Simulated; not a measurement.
# Zr2AgN2: a trial structure relaxed, part 2 of 4

The task: take a trial cell of Zr2AgN2 to zero force and stress.

DFT PBE, scalar-relativistic, plane waves, PAW. Earlier steps stand in the parts before.

### 4 Coarse relaxation

Input file input.yaml:

```yaml
crystal:
  lattice:
    - [3.9241359, 0.0, 0.0]
    - [0.0, 3.9241359, 0.0]
    - [0.0, 0.0, 5.32297481]
  atoms:
    - { symbol: Zr, position: [0.0, 0.5, 0.5] }
    - { symbol: Zr, position: [0.5, 0.0, 0.5] }
    - { symbol: Ag, position: [0.0, 0.0, 0.0] }
    - { symbol: "N", position: [0.5, 0.5, 0.23999999] }
    - { symbol: "N", position: [0.5, 0.5, 0.76000001] }
basis:
  ecutwfc: 420
kpoints:
  mp_grid: { grid: [4, 4, 4] }
hamiltonian:
  xc: pbe
scf:
  occupations: { method: gaussian, width: 0.1 }
  lower_state_search: "off"
output:
  forces: true
  stress: true
  eigenvalues: true
relax:
  adjacent_minimum: "off"
  f_tol: 0.04
  max_steps: 70
  cell: { stress_tol: 0.4 }
```

The run is started by

```bash
$ dft run input.yaml --threads 1 --pin off --max-ram 2048MiB --backend cpu --events-out ev --progress --plain --runs-dir out
```

Log:

```text
Warning: RAYON_NUM_THREADS=1 ignored (pool sized by the plan → 1); use --threads N
Engine: dft, aarch64-unknown-linux-gnu
Pseudopotentials: kind: paw
Pseudopotential: Zr, paw, valence charge 12, recommended cutoff 420 eV (normal), Zr.paw
Pseudopotential: Ag, paw, valence charge 19, recommended cutoff 420 eV (normal), Ag.paw
Pseudopotential: N, paw, valence charge 5, recommended cutoff 420 eV (normal), N.paw
Functional definition: PBE
  parameter kappa = 0.804
  parameter beta = 0.06672455060314922
  exchange = pbe_x(kappa = kappa, mu = beta*pi^2/3)
  correlation = pbe_c(beta = beta)
Crystal: 5 atoms, lattice volume = 81.968 Å³
Basis set: ecut = 420 eV, 1609 PW (Γ), exchange–correlation on 54×54×72 points (8 copies of the dense FFT grid, shifted against one another)
Bands: 32, of which v1, the nominal top of the filled ones, is band 27 counted from 1 (26 counted from 0)
Symmetry: 16 space group operations
Space group: P4/mmm (ITA 123), of the structure as read, at distance tolerance 4.3e-5 Å
k-points: 18 of 64
Non-local potential: Zr, projectors of the file, l = 0: 3, l = 1: 2, l = 2: 2, l = 3: 2
Non-local potential: Ag, projectors of the file, l = 0: 3, l = 1: 2, l = 2: 2, l = 3: 1
Non-local potential: N, projectors of the file, l = 0: 2, l = 1: 2, l = 2: 1
PAW form: soft (Blöchl's): semilocal exchange-correlation on the pseudo side does not see the compensation charge
PAW one-centre angular grid: Zr, 590 points (default); XC on 64 Gauss nodes
PAW one-centre angular grid: Ag, 590 points (default); XC on 64 Gauss nodes
PAW one-centre angular grid: N, 110 points (default); XC on 64 Gauss nodes
Initial density: superposition of atomic densities (neutral atoms: chi_scale 0, normalization atom), corrected by the library's trained network
Initial wavefunctions: pseudopotential atomic-orbital guess
Functional: x = pbe(κ = 0.804, μ = 0.2195149727645171), c = pbe(β = 0.06672455060314922)
SCF iter   1: F=—  HF=-16724.552088 eV  |F-HF|=—  |Δ(HF+E_count)|=         —  Δρ=1.45e-2  dr2=3.04e-1  ethr=1.77e-3  ⟨swp⟩=4.5  Hψ=1947  notcnv=0
preconditioner: auto → Kerker (q_TF=auto, 2.537 Å⁻¹)  [metal: Δε(μ)=0.048 eV  Ē_g=6.219 eV  σ=0.100 eV  W_gap=0.26  n_scr=20 (ndim 8)  ℏωp=22.1 eV  f_vac=0.000  D(μ)=4.58/eV (n_scr^D=36)]
SCF iter   2: F=—  HF=-16724.522709 eV  |F-HF|=—  |Δ(HF+E_count)|=   2.94e-2  Δρ=5.97e-3  dr2=7.16e-2  ethr=5.74e-4  ⟨swp⟩=1.0  Hψ=720  notcnv=0
SCF iter   3: F=—  HF=-16724.512050 eV  |F-HF|=—  |Δ(HF+E_count)|=   1.07e-2  Δρ=1.18e-3  dr2=3.81e-3  ethr=1.35e-4  ⟨swp⟩=2.1  Hψ=692  notcnv=0
SCF iter   4: F=—  HF=-16724.511380 eV  |F-HF|=—  |Δ(HF+E_count)|=   6.70e-4  Δρ=3.84e-4  dr2=1.82e-4  ethr=7.19e-6  ⟨swp⟩=2.1  Hψ=791  notcnv=0
SCF iter   5: F=—  HF=-16724.511361 eV  |F-HF|=—  |Δ(HF+E_count)|=   1.92e-5  Δρ=1.49e-4  dr2=2.24e-5  ethr=3.43e-7  ⟨swp⟩=2.0  Hψ=765  notcnv=0
SCF iter   6: F=—  HF=-16724.511403 eV  |F-HF|=—  |Δ(HF+E_count)|=   4.24e-5  Δρ=5.29e-5  dr2=3.44e-6  ethr=4.23e-8  ⟨swp⟩=2.0  Hψ=1014  notcnv=0  defer=2
SCF iter   7: F=—  HF=-16724.511403 eV  |F-HF|=—  |Δ(HF+E_count)|=   3.01e-7  Δρ=1.43e-5  dr2=3.08e-7  ethr=6.49e-9  ⟨swp⟩=2.1  Hψ=785  notcnv=0  defer=2
SCF iter   8: F=-16724.511404 eV  HF=-16724.511404 eV  |F-HF|=2.31e-9  |Δ(HF+E_count)|=   9.21e-8  Δρ=3.18e-6  dr2=1.17e-8  ethr=1.89e-10  ⟨swp⟩=6.3  Hψ=2005  notcnv=0
SCF 1 converged in 8 iterations: F = -16724.511404 eV  dr2 = 1.17e-8
relax step   1: F+E_penalty+E_count = -16724.51140358 eV  Δ(F+E_penalty+E_count) = +0.000e0 eV  max|allowed force component| = 2.295e0 eV/Å  Δτ_max = 0.0000 Å  P = -5.823 GPa  Ω = 81.968 Å³  (8 SCF iters, dr2 threshold 1.00e-7 eV, accepted)
Crystal: 5 atoms, lattice volume = 80.617 Å³
Basis set: ecut = 420 eV, 1577 PW (Γ), exchange–correlation on 54×54×72 points (8 copies of the dense FFT grid, shifted against one another)
Initial density: handed on by an earlier stage of this run
Initial wavefunctions: those handed on with the density
iter 1 solved again at ethr=5.08e-4 eV; its pass at ethr=3.10e-3 eV (dr2=2.69e-1 eV) is discarded
SCF iter   1: F=—  HF=-16725.464977 eV  |F-HF|=—  |Δ(HF+E_count)|=         —  Δρ=2.69e-2  dr2=2.69e-1  ethr=5.08e-4  ⟨swp⟩=1.1  Hψ=2912  notcnv=0
preconditioner: auto → Kerker (q_TF=auto, 2.544 Å⁻¹)  [metal: Δε(μ)=0.010 eV  Ē_g=6.570 eV  σ=0.100 eV  W_gap=0.06  n_scr=20 (ndim 8)  ℏωp=22.3 eV  f_vac=0.000  D(μ)=5.50/eV (n_scr^D=56)]
SCF iter   2: F=—  HF=-16725.428607 eV  |F-HF|=—  |Δ(HF+E_count)|=   3.64e-2  Δρ=1.30e-2  dr2=8.98e-2  ethr=5.07e-4  ⟨swp⟩=1.0  Hψ=576  notcnv=0
SCF iter   3: F=—  HF=-16725.412598 eV  |F-HF|=—  |Δ(HF+E_count)|=   1.60e-2  Δρ=2.02e-3  dr2=5.65e-3  ethr=1.69e-4  ⟨swp⟩=1.8  Hψ=626  notcnv=0
SCF iter   4: F=—  HF=-16725.412011 eV  |F-HF|=—  |Δ(HF+E_count)|=   5.87e-4  Δρ=6.08e-4  dr2=4.43e-4  ethr=1.07e-5  ⟨swp⟩=2.2  Hψ=999  notcnv=0
SCF iter   5: F=—  HF=-16725.412045 eV  |F-HF|=—  |Δ(HF+E_count)|=   3.39e-5  Δρ=2.79e-4  dr2=4.20e-5  ethr=8.36e-7  ⟨swp⟩=2.0  Hψ=795  notcnv=0
SCF iter   6: F=—  HF=-16725.412042 eV  |F-HF|=—  |Δ(HF+E_count)|=   3.42e-6  Δρ=5.55e-5  dr2=2.66e-6  ethr=7.93e-8  ⟨swp⟩=2.0  Hψ=1008  notcnv=0
SCF iter   7: F=-16725.412043 eV  HF=-16725.412043 eV  |F-HF|=7.96e-8  |Δ(HF+E_count)|=   9.32e-7  Δρ=1.25e-5  dr2=1.29e-7  ethr=9.43e-10  ⟨swp⟩=6.3  Hψ=2260  notcnv=0
SCF 2 converged in 7 iterations: F = -16725.412043 eV  dr2 = 1.29e-7
relax step   2: F+E_penalty+E_count = -16725.41204277 eV  Δ(F+E_penalty+E_count) = -9.006e-1 eV  max|allowed force component| = 1.096e0 eV/Å  Δτ_max = 0.1949 Å  P = +1.873 GPa  Ω = 80.617 Å³  energy of the carried Pulay correction = +2.087e-3 eV  (7 SCF iters, dr2 threshold 5.00e-7 eV, accepted)
Crystal: 5 atoms, lattice volume = 84.053 Å³
Basis set: ecut = 420 eV, 1633 PW (Γ), exchange–correlation on 54×54×72 points (8 copies of the dense FFT grid, shifted against one another)
iter 1 solved again at ethr=1.50e-3 eV; its pass at ethr=3.10e-3 eV (dr2=7.97e-1 eV) is discarded
SCF iter   1: F=—  HF=-16726.571250 eV  |F-HF|=—  |Δ(HF+E_count)|=         —  Δρ=3.02e-2  dr2=7.99e-1  ethr=1.50e-3  ⟨swp⟩=1.0  Hψ=3169  notcnv=0
preconditioner: auto → Resta (q_TF=auto, 2.526 Å⁻¹)  ε∞=11.3  [insulator: Δε(μ)=0.144 eV  Ē_g=6.801 eV  σ=0.100 eV  W_gap=0.66  n_scr=26 (ndim 8)  ℏωp=21.8 eV  f_vac=0.000  D(μ)=2.51/eV (n_scr^D=18)  ε∞_Penn≈11.3]
SCF iter   2: F=—  HF=-16726.434969 eV  |F-HF|=—  |Δ(HF+E_count)|=   1.36e-1  Δρ=1.57e-2  dr2=2.04e-1  ethr=1.50e-3  ⟨swp⟩=2.1  Hψ=794  notcnv=0
SCF iter   3: F=—  HF=-16726.386447 eV  |F-HF|=—  |Δ(HF+E_count)|=   4.85e-2  Δρ=2.49e-3  dr2=1.13e-2  ethr=3.84e-4  ⟨swp⟩=2.2  Hψ=999  notcnv=0  defer=4
SCF iter   4: F=—  HF=-16726.384328 eV  |F-HF|=—  |Δ(HF+E_count)|=   2.12e-3  Δρ=8.77e-4  dr2=9.06e-4  ethr=2.14e-5  ⟨swp⟩=2.0  Hψ=761  notcnv=0  defer=4
SCF iter   5: F=—  HF=-16726.384279 eV  |F-HF|=—  |Δ(HF+E_count)|=   4.93e-5  Δρ=2.16e-4  dr2=5.25e-5  ethr=1.71e-6  ⟨swp⟩=2.1  Hψ=807  notcnv=0  defer=4
SCF iter   6: F=—  HF=-16726.384507 eV  |F-HF|=—  |Δ(HF+E_count)|=   2.28e-4  Δρ=7.05e-5  dr2=5.27e-6  ethr=9.91e-8  ⟨swp⟩=2.0  Hψ=787  notcnv=0  defer=5
SCF iter   7: F=—  HF=-16726.384509 eV  |F-HF|=—  |Δ(HF+E_count)|=   1.67e-6  Δρ=4.16e-5  dr2=1.22e-6  ethr=9.94e-9  ⟨swp⟩=2.0  Hψ=1012  notcnv=0  defer=5
SCF iter   8: F=-16726.384509 eV  HF=-16726.384509 eV  |F-HF|=1.34e-8  |Δ(HF+E_count)|=   8.48e-9  Δρ=5.82e-6  dr2=2.39e-8  ethr=9.43e-10  ⟨swp⟩=7.5  Hψ=2228  notcnv=0
SCF 3 converged in 8 iterations: F = -16726.384509 eV  dr2 = 2.39e-8
relax step   3: F+E_penalty+E_count = -16726.38450872 eV  Δ(F+E_penalty+E_count) = -9.725e-1 eV  max|allowed force component| = 2.339e0 eV/Å  Δτ_max = 0.1779 Å  P = -1.521 GPa  Ω = 84.053 Å³  energy of the carried Pulay correction = -3.156e-3 eV  (8 SCF iters, dr2 threshold 5.00e-7 eV, accepted)
[... from here on, the SCF cycles and remarks between the steps are left out ...]
relax step   4: F+E_penalty+E_count = -16726.91871164 eV  Δ(F+E_penalty+E_count) = -5.342e-1 eV  max|allowed force component| = 9.157e-1 eV/Å  Δτ_max = 0.1986 Å  P = -0.109 GPa  Ω = 85.594 Å³  energy of the carried Pulay correction = -5.438e-3 eV  (7 SCF iters, dr2 threshold 5.00e-7 eV, accepted)
relax step   5: F+E_penalty+E_count = -16726.95645896 eV  Δ(F+E_penalty+E_count) = -3.775e-2 eV  max|allowed force component| = 5.609e-1 eV/Å  Δτ_max = 0.0893 Å  P = +0.521 GPa  Ω = 81.320 Å³  energy of the carried Pulay correction = +9.970e-4 eV  (8 SCF iters, dr2 threshold 5.00e-7 eV, accepted)
relax step   6: F+E_penalty+E_count = -16726.96997378 eV  Δ(F+E_penalty+E_count) = -1.351e-2 eV  max|allowed force component| = 1.110e-1 eV/Å  Δτ_max = 0.0317 Å  P = -0.322 GPa  Ω = 82.871 Å³  energy of the carried Pulay correction = -1.377e-3 eV  (7 SCF iters, dr2 threshold 5.00e-7 eV, accepted)
relax step   7: F+E_penalty+E_count = -16726.97195549 eV  Δ(F+E_penalty+E_count) = -1.982e-3 eV  max|allowed force component| = 3.355e-2 eV/Å  Δτ_max = 0.0013 Å  P = +0.132 GPa  Ω = 82.400 Å³  energy of the carried Pulay correction = -6.615e-4 eV  (6 SCF iters, dr2 threshold 5.00e-7 eV, accepted)
relax step   8: F+E_penalty+E_count = -16727.01065484 eV  Δ(F+E_penalty+E_count) = -3.870e-2 eV  max|allowed force component| = 3.227e-2 eV/Å  Δτ_max = 0.0000 Å  P = +0.633 GPa  Ω = 82.400 Å³  stress off target by 9.91e-1 GPa  SCF on the basis re-selected at this cell (its energy is not comparable with the rows above)  (6 SCF iters)
relax step   9: F+E_penalty+E_count = -16727.01302720 eV  Δ(F+E_penalty+E_count) = -2.372e-3 eV  max|allowed force component| = 5.425e-2 eV/Å  Δτ_max = 0.0030 Å  P = +0.282 GPa  Ω = 82.210 Å³  energy of the carried Pulay correction = +1.245e-4 eV  (5 SCF iters, dr2 threshold 5.00e-7 eV, accepted)
relax step  10: F+E_penalty+E_count = -16727.01301436 eV  Δ(F+E_penalty+E_count) = +1.285e-5 eV  max|allowed force component| = 1.708e-2 eV/Å  Δτ_max = 0.0020 Å  P = -0.078 GPa  Ω = 82.340 Å³  energy of the carried Pulay correction = -6.259e-5 eV  (5 SCF iters, dr2 threshold 1.84e-7 eV, accepted)
iter 1 solved again at ethr=1.84e-7 eV; its pass at ethr=3.10e-3 eV (dr2=9.73e-5 eV) is discarded
SCF iter   1: F=—  HF=-16727.013119 eV  |F-HF|=—  |Δ(HF+E_count)|=         —  Δρ=2.80e-5  dr2=1.11e-7  ethr=1.84e-7  ⟨swp⟩=3.1  Hψ=3467  notcnv=0
preconditioner: auto → Kerker (q_TF=auto, 2.535 Å⁻¹)  [metal: Δε(μ)=0.025 eV  Ē_g=7.283 eV  σ=0.100 eV  W_gap=0.14  n_scr=26 (ndim 8)  ℏωp=22.0 eV  f_vac=0.000  D(μ)=3.62/eV (n_scr^D=26)]
SCF iter   2: F=—  HF=-16727.013014 eV  |F-HF|=—  |Δ(HF+E_count)|=   1.05e-4  Δρ=1.46e-5  dr2=4.28e-8  ethr=2.10e-10  ⟨swp⟩=3.0  Hψ=1198  notcnv=0
SCF iter   3: F=—  HF=-16727.013014 eV  |F-HF|=—  |Δ(HF+E_count)|=   8.16e-8  Δρ=2.73e-6  dr2=1.00e-8  ethr=8.07e-11  ⟨swp⟩=2.0  Hψ=828  notcnv=0
SCF iter   4: F=-16727.013014 eV  HF=-16727.013014 eV  |F-HF|=4.37e-10  |Δ(HF+E_count)|=   1.99e-9  Δρ=1.55e-6  dr2=2.46e-9  ethr=6.04e-12  ⟨swp⟩=4.7  Hψ=1979  notcnv=0
SCF 11 converged in 4 iterations: F = -16727.013014 eV  dr2 = 2.46e-9
relax step  11: F+E_penalty+E_count = -16727.01301363 eV  Δ(F+E_penalty+E_count) = +7.240e-7 eV  max|allowed force component| = 1.759e-2 eV/Å  Δτ_max = 0.0000 Å  P = -0.073 GPa  Ω = 82.340 Å³  stress off target by 8.37e-2 GPa  SCF on the basis re-selected at this cell (its energy is not comparable with the rows above)  (4 SCF iters)
basis re-selected at this cell: Δ(F+E_penalty+E_count) = +7.240e-7 eV, ΔP = +0.005 GPa vs the last step (what re-selecting the basis moved, of the pressure what is left beyond the Pulay correction that the steps carried, after the strain that the cell walked since its last selection, with what the two solves' SCF thresholds leave and, on support functions, any second-order correction that the steps lacked; it is no measure of the basis error at this ecutwfc). This SCF's stress stands 8.37e-2 GPa from its target on what of the cell is left free (relax.cell.stress_tol is 4.00e-1 GPa) and its largest allowed force component is 1.76e-2 eV/Å (relax.f_tol is 4.00e-2 eV/Å): within both
SCF converged after 4 iterations
Free energy (F): -16727.013014 eV
Harris-Foulkes:  -16727.013014 eV  (|F-HF|=4.37e-10)
Internal energy: -16726.994915 eV  (E = F + TS)
E sigma→0 (E₀):  -16727.003965 eV
Entropy (-TS):   -0.018098 eV (-3.620 meV/atom)
Fermi energy:    13.046396 eV
--- Per-component energies (eV) ---
  E_band       = -517.331026
  E_kinetic    = 1454.947248
  E_local      = -4621.618246  (includes V_loc(G=0)·N_el)
  E_nonlocal   = 328.269420
  E_hartree    = 1849.603539
  E_xc         = -629.262598
  E_vxc        = -770.666274  (∫ρ·V_xc dr)
  E_paw        = -10062.049964  (= ΣΔE_a)
  E_vpaw       = -607.471307  (= ΣTr[D̂ρ^β])
  E_aug_tail   = 0.000522  (compensation charges beyond the density's cutoff)
  E_ewald      = -5046.884836
  E_smearing   = -0.018098  (= −TS)
  E_closure    = -0.000000  (closes the sum)
  Σ components = -16727.013014   (vs F -16727.013014, Δ=0.00e0)
--- Forces (eV/Å), atoms counted from 1 ---
  atom   1  Zr    -0.00000000     0.00000000     0.00000000
  atom   2  Zr     0.00000000    -0.00000000     0.00000000
  atom   3  Ag    -0.00000000     0.00000000     0.00000000
  atom   4  N      0.00000000     0.00000000     0.01758947
  atom   5  N      0.00000000     0.00000000    -0.01758947
  max |Σ_I F_I| component: 5.52e-30 eV/Å
--- Stress (GPa, compression-positive) ---
       -0.067939       0.000000       0.000000
        0.000000      -0.067939       0.000000
        0.000000       0.000000      -0.083707
  P = ⅓ Tr σ = -0.0732 GPa (-0.732 kbar)
--- Band table (eV; the first three rows and the last of 18) ---
  k-point 0: bands = ["-79.4158", "-42.9006", "-42.8635", "-42.8635", "-36.2888", "-36.1091", "-14.6623", "-14.6623", "-14.4559", "-14.2411", "-13.9155", "-13.9155", "-6.8335", "2.5276", "6.3008", "7.3637", "7.7337", "7.7337", "7.9226", "8.2431", "8.2431", "8.3374", "9.8618", "10.2675", "10.2675", "11.3192", "12.9489", "14.8967", "15.6018", "15.6018", "16.6983", "16.7892"]
  k-point 1: bands = ["-79.4158", "-42.9008", "-42.8635", "-42.8635", "-36.2882", "-36.1089", "-14.6622", "-14.6622", "-14.4680", "-14.2484", "-13.9156", "-13.9156", "-6.8116", "2.1871", "7.1864", "7.7497", "7.8579", "7.8579", "8.0290", "8.3668", "8.3668", "8.3933", "9.8248", "9.8795", "9.8795", "11.2283", "12.1569", "14.7401", "14.7401", "15.2474", "15.4362", "16.7818"]
  k-point 2: bands = ["-79.4158", "-42.9011", "-42.8635", "-42.8635", "-36.2876", "-36.1087", "-14.6620", "-14.6620", "-14.4801", "-14.2557", "-13.9157", "-13.9157", "-6.7894", "1.9119", "7.9695", "7.9695", "8.1364", "8.3014", "8.3888", "8.4526", "8.6662", "8.6662", "9.3414", "9.3414", "9.6491", "10.8379", "11.1342", "14.2521", "14.2521", "14.8978", "15.7351", "16.7970"]
  k-point 17: bands = ["-79.4158", "-42.9008", "-42.8638", "-42.8638", "-36.1953", "-36.1953", "-15.2928", "-14.6700", "-14.3562", "-14.3562", "-13.8067", "-13.8055", "-5.0605", "1.2636", "5.6025", "5.6025", "7.9753", "7.9753", "8.2112", "8.3299", "8.4299", "8.8787", "9.7601", "11.3867", "11.3867", "13.3137", "13.3137", "13.4454", "15.5728", "15.5728", "15.8609", "15.9478"]
--- Relaxed structure (9 steps of the walk, 9 accepted, 2 SCFs on fresh bases) ---
  F+E_penalty+E_count = -16727.01301363 eV   max|allowed force component| = 1.759e-2 eV/Å   (the final SCF, on the basis selected at the relaxed cell)
  cell:  # Å, volume = 82.3403 Å³
    - [4.3137045096080024, 1.2613676881272905e-33, 0.0]
    - [1.0873859380407677e-33, 4.3137045096080024, 0.0]
    - [0.0, 0.0, 4.424981454733233]
  atoms:
    - { symbol: Zr, position: [1.0222252909982142e-34, 0.5, 0.5] }
    - { symbol: Zr, position: [0.5, -1.457035298497082e-36, 0.5] }
    - { symbol: Ag, position: [-1.339705613933894e-34, 3.144128802020013e-36, 1.0510068917694547e-18] }
    - { symbol: N, position: [0.5, 0.5, 0.3358292439688339] }
    - { symbol: N, position: [0.5, 0.5, 0.664170756031166] }
```

It took 38 s on 1 thread of Arm Neoverse V1, shared host; peak memory 0.37 GiB.

Step by step:

| step | E - E(step 1) (eV/cell) | largest force component (eV/Å) | pressure (GPa) | volume (Å³) |
| --- | --- | --- | --- | --- |
| 1 | 0.0000 | 2.2951 | -5.82 | 81.97 |
| 2 | -0.9006 | 1.0960 | 1.87 | 80.62 |
| 3 | -1.8731 | 2.3386 | -1.52 | 84.05 |
| 4 | -2.4073 | 0.9157 | -0.11 | 85.59 |
| 5 | -2.4451 | 0.5609 | 0.52 | 81.32 |
| 6 | -2.4586 | 0.1110 | -0.32 | 82.87 |
| 7 | -2.4606 | 0.0335 | 0.13 | 82.40 |
| 8 | -2.4993 | 0.0323 | 0.63 | 82.40 |
| 9 | -2.5016 | 0.0542 | 0.28 | 82.21 |
| 10 | -2.5016 | 0.0171 | -0.08 | 82.34 |
| 11 | -2.5016 | 0.0176 | -0.07 | 82.34 |

Step 1 is the start. Steps 8, 11 each repeat the geometry before them on a plane-wave basis chosen anew, so the energy can jump there without any move.

|  | before | after | change |
| --- | --- | --- | --- |
| a (Å) | 3.924 | 4.314 | +9.9 % |
| b (Å) | 3.924 | 4.314 | +9.9 % |
| c (Å) | 5.323 | 4.425 | -16.9 % |
| volume (Å³/atom) | 16.39 | 16.47 | +0.5 % |
| shortest distance (Å) | 2.401 | 1.453 | -39.5 % |
| space group (0.01 Å) | P4/mmm | P4/mmm | same |

The run keeps the 16 symmetry operations of the start, so it could not have lowered the symmetry.

### 5 Spin check on a coarse mesh

Input file input.yaml:

```yaml
crystal:
  lattice:
    - [4.3137045096, 0.0, 0.0]
    - [0.0, 4.3137045096, 0.0]
    - [0.0, 0.0, 4.4249814547]
  atoms:
    - { symbol: Zr, position: [0.0, 0.5, 0.5] }
    - { symbol: Zr, position: [0.5, 0.0, 0.5] }
    - { symbol: Ag, position: [0.0, 0.0, 0.0], spin: 1.0 }
    - { symbol: "N", position: [0.5, 0.5, 0.335829244] }
    - { symbol: "N", position: [0.5, 0.5, 0.664170756] }
basis:
  ecutwfc: 420
kpoints:
  mp_grid: { grid: [4, 4, 4] }
hamiltonian:
  xc: pbe
scf:
  occupations: { method: gaussian, width: 0.1 }
  lower_state_search: "off"
output:
  forces: true
  stress: true
  eigenvalues: true
  populations: true
magnetization:
  spin_polarized: true
```

The run is started by

```bash
$ dft run input.yaml --threads 1 --pin off --max-ram 2048MiB --backend cpu --events-out ev --progress --plain --runs-dir out
```

Log, cut to the lines that bear on the results:

```text
[...]
SCF converged after 18 iterations
Magnetization: 0.0000 μB (26.5000 up, 26.5000 down)
Absolute magnetization: 0.0000 μB (∫|ρ↑−ρ↓|, with the PAW one-centre terms)
Spin contamination: 0.0000 ħ² per cell (⟨S²⟩ above its minimum at these occupations)
[...]
        0.000000      -0.068112       0.000000
        0.000000       0.000000      -0.083638
  P = ⅓ Tr σ = -0.0733 GPa (-0.733 kbar)
--- Band table (eV; the first three rows and the last of 36) ---
[...]
--- Löwdin populations: 5 sites ---
  site symbol       q [e]    m [muB]
     0     Zr     11.5124     0.0000
     1     Zr     11.5124     0.0000
     2     Ag     18.7796     0.0000
     3      N      5.4441    -0.0000
     4      N      5.4441    -0.0000
  spilling = 0.005799 (of n_electrons = 53.000000)
```

Run time: 12 s. Hardware: 1 thread of Arm Neoverse V1, shared host; peak memory 0.39 GiB.

By site:

```
atom  Löwdin electrons
 Zr1             11.51
 Zr2             11.51
 Ag3             18.78
  N4              5.44
  N5              5.44
```

The Löwdin counts miss 0.31 of the 53 electrons, which the atomic orbitals do not span, so they are no charges.

The same cell is solved with trial moments on Ag. The largest site moment that stays is 0.00 μB and the cell's total 0.00 μB. The workflow keeps spin only above 0.25 μB on a site, so the next run goes without spin.

(Continued in part 3 of 4.)
